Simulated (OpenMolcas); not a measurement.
# FNO-MP2/ANO-RCC-VDZ (DKH2, RICD fitting, virtual fraction 0.8) run of C10H18 (decalin)

Aim: the energy change on altering one bond length of C10H18 (decalin) at FNO-MP2/ANO-RCC-VDZ (DKH2, RICD fitting, virtual fraction 0.8), from 2 runs. 

The results are computed with OpenMolcas 26.06.

**1. The molecule**

C10H18: 28 atoms, total charge 0, spin state singlet. As SMILES, `C1CCC2CCCCC2C1`. The shape is that of a GFN2-xTB optimisation. 

Some bond lengths: C1–C2 1.533 Å, C2–C3 1.536 Å, C3–C4 1.528 Å, C4–C5 1.532 Å, C5–C6 1.523 Å, C6–C7 1.523 Å, C7–C8 1.523 Å, C4–C9 1.539 Å, C8–C9 1.532 Å, C1–C10 1.525 Å, C9–C10 1.542 Å, C1–H11 1.092 Å, C1–H12 1.092 Å, C2–H13 1.092 Å, C2–H14 1.092 Å, C3–H15 1.089 Å. Some angles: C1–C2–C3 111.8°, C2–C1–C10 110.7°, C2–C3–C4 110.0°, C3–C4–C5 113.9°, C3–C4–C9 109.4°, C5–C4–C9 111.9°, C4–C5–C6 113.3°, C5–C6–C7 109.4°, C6–C7–C8 109.5°, C7–C8–C9 112.4°.

**2. A single-point energy at FNO-MP2/ANO-RCC-VDZ (DKH2, RICD fitting, virtual fraction 0.8)**

job.input reads:

```
* C10H18 FNO-MP2
>>> EXPORT MOLCAS_PRINT=2

&GATEWAY
 Coord
 28
 bohr
 C      4.76108938     0.05466978     1.04061549
 C      3.66894107     2.72432367     1.31411555
 C      0.78690086     2.74889011     0.96529100
 C     -0.31513073     0.17402488     1.66734315
 C     -3.18753334     0.18734745     2.02323528
 C     -4.63975007     0.36825093    -0.45597202
 C     -3.89395076    -1.82407704    -2.16568283
 C     -1.06971727    -1.69869371    -2.70862004
 C      0.52547614    -1.80168378    -0.29389021
 C      3.33389262    -1.42878413    -0.97587347
 H      6.75760393     0.17387370     0.53278938
 H      4.64912311    -0.95104247     2.83800959
 H      4.15643371     3.45770748     3.17938862
 H      4.53577734     3.97131614    -0.08173065
 H      0.31851334     3.18895063    -0.99051885
 H     -0.04631719     4.22314105     2.14234471
 H      0.49342639    -0.35035522     3.50067985
 H     -3.70747258     1.75355246     3.26427511
 H     -3.73610193    -1.56522235     2.97097072
 H     -4.21550655     2.15551610    -1.39448560
 H     -6.66765297     0.32234948    -0.07532448
 H     -4.94979743    -1.74419832    -3.93766012
 H     -4.35054638    -3.60977374    -1.23504941
 H     -0.67484010     0.05665399    -3.72036051
 H     -0.51319292    -3.25985315    -3.93989000
 H      0.27058988    -3.67330633     0.55548499
 H      3.47575436    -0.39149456    -2.75467267
 H      4.23400697    -3.26208303    -1.26477480
 Basis
 ANO-RCC-VDZ
 Group
 NoSym
 RICD

&SEWARD

&SCF
 PrOrbitals
 0

&MBPT2
 FNOMP2
 0.8
 DoMP2
 Frozen
 10
```

The run is started by

```sh
export MOLCAS_MEM=1860
pymolcas job.input > job.log
```

The log of the run:

```text
--- Start Module: gateway ---
[...]
--- Stop Module: gateway /rc=_RC_ALL_IS_WELL_ ---
[...]
      Basis functions          126
[...]
--- Start Module: scf ---
[...]
       Convergence after  10 Iterations
[...]
::    Total SCF energy                               -389.2274418382
[...]
      Total spin, S                                     0.0000000000
[...]
      Total electronic charge=   78.000000
      Total            charge=   -0.000000
[...]
      Dipole Moment (debye):
      Origin of the operator (angstrom)=   -0.0013   -0.0209    0.0173
                   X=  5.1773E-02               Y= -3.3512E-02               Z=  4.2174E-02           Total=  7.4714E-02
      Quadrupole Moment (debye*angstrom):
[...]
--- Stop Module: scf /rc=_RC_ALL_IS_WELL_ ---
[...]
--- Start Module: mbpt2 ---
[...]
WARNING!
Default frozen orbitals as non valence orbitals is overwritten by user input.
Default values:  10
[...]
       Reference weight ( Cref**2 )         =        0.75055
::    Total MBPT2 energy                             -390.1007731429
[...]
--- Stop Module: mbpt2 /rc=_RC_ALL_IS_WELL_ ---
[...]
```

It took 9.9 s on 1 thread of Arm Neoverse V1, shared host; peak memory 0.085 GiB.

**3. The distorted shape, same level**

job.input reads:

```
* C10H18 FNO-MP2

&GATEWAY
  Coord
  28
  bohr
  C      4.70622496    -0.12060988     1.13540226
  C      3.61407665     2.54904401     1.40890232
  C      0.73203644     2.57361045     1.06007777
  C     -0.36999515    -0.00125478     1.76212993
  C     -3.24239775     0.01206779     2.11802205
  C     -4.69461449     0.19297127    -0.36118524
  C     -3.94881517    -1.99935670    -2.07089606
  C     -1.12458169    -1.87397337    -2.61383327
  C      0.47061172    -1.97696344    -0.19910343
  C      3.27902821    -1.60406379    -0.88108670
  H      6.70273951    -0.00140596     0.62757616
  H      4.59425869    -1.12632212     2.93279636
  H      4.10156930     3.28242782     3.27417539
  H      4.48091292     3.79603649     0.01305612
  H      0.26364892     3.01367097    -0.89573207
  H     -0.10118161     4.04786139     2.23713149
  H      0.43856197    -0.52563488     3.59546662
  H     -3.76233700     1.57827280     3.35906189
  H     -3.73610193    -1.56522235     2.97097072
  H     -4.27037097     1.98023645    -1.29969883
  H     -6.72251738     0.14706983     0.01946229
  H     -5.00466185    -1.91947797    -3.84287335
  H     -4.40541080    -3.78505340    -1.14026263
  H     -0.72970451    -0.11862567    -3.62557374
  H     -0.56805734    -3.43513281    -3.84510322
  H      0.21572547    -3.84858599     0.65027177
  H      3.42088995    -0.56677422    -2.65988590
  H      4.17914255    -3.43736269    -1.16998803
  Basis=ANO-RCC-VDZ
  Group=NoSym
  RICD

&SEWARD

&SCF
  PrOrbitals=0

&MBPT2
  FNOMP2=0.8
  DoMP2
  Frozen=10
```

The run is started by

```sh
export MOLCAS_MEM=1860
pymolcas job.input > job.log
```

The log of the run:

```text
--- Start Module: gateway ---
[...]
--- Stop Module: gateway /rc=_RC_ALL_IS_WELL_ ---
[...]
      Basis functions          126
[...]
--- Start Module: scf ---
[...]
       Convergence after  10 Iterations
[...]
::    Total SCF energy                               -389.2186875191
[...]
      Total spin, S                                     0.0000000000
[...]
      Total electronic charge=   78.000000
      Total            charge=   -0.000000
[...]
      Dipole Moment (debye):
      Origin of the operator (angstrom)=   -0.0301   -0.1130    0.0671
                   X=  8.5021E-03               Y= -9.8988E-02               Z=  9.5414E-02           Total=  1.3775E-01
      Quadrupole Moment (debye*angstrom):
[...]
--- Stop Module: scf /rc=_RC_ALL_IS_WELL_ ---
[...]
--- Start Module: mbpt2 ---
[...]
WARNING!
Default frozen orbitals as non valence orbitals is overwritten by user input.
Default values:  10
[...]
       Reference weight ( Cref**2 )         =        0.75153
::    Total MBPT2 energy                             -390.0901348977
[...]
--- Stop Module: mbpt2 /rc=_RC_ALL_IS_WELL_ ---
[...]
```

Wall time 10 s (1 thread of Arm Neoverse V1, shared host); peak memory 0.085 GiB.

**4. Outcome**

At FNO-MP2/ANO-RCC-VDZ (DKH2, RICD fitting, virtual fraction 0.8), 10 core orbitals frozen:

```
                                                          quantity          value
                                         first shape: total energy  -390.10077 Eh
                   first shape: dipole moment (mean-field density)         0.07 D
                  first shape: HOMO energy (Hartree–Fock orbitals)      -10.98 eV
                  first shape: LUMO energy (Hartree–Fock orbitals)        2.54 eV
                first shape: HOMO–LUMO gap (Hartree–Fock orbitals)       13.52 eV
         first shape: correlation energy (10 core orbitals frozen)     -873.3 mEh
                                     distorted shape: total energy  -390.09013 Eh
               distorted shape: dipole moment (mean-field density)         0.14 D
              distorted shape: HOMO energy (Hartree–Fock orbitals)      -10.96 eV
              distorted shape: LUMO energy (Hartree–Fock orbitals)        2.54 eV
            distorted shape: HOMO–LUMO gap (Hartree–Fock orbitals)       13.50 eV
     distorted shape: correlation energy (10 core orbitals frozen)     -871.4 mEh
energy change with the C5–H19 bond shortened from 1.094 to 0.984 Å       0.289 eV
```

What this shows: With the C5–H19 bond shortened from 1.094 to 0.984 Å the energy rises by 0.29 eV (6.7 kcal/mol). The first shape isn't relaxed at this level, so the change isn't measured from a minimum. Mulliken charges (first shape) of the mean-field density run from -0.20 on C3 to +0.13 on H15.
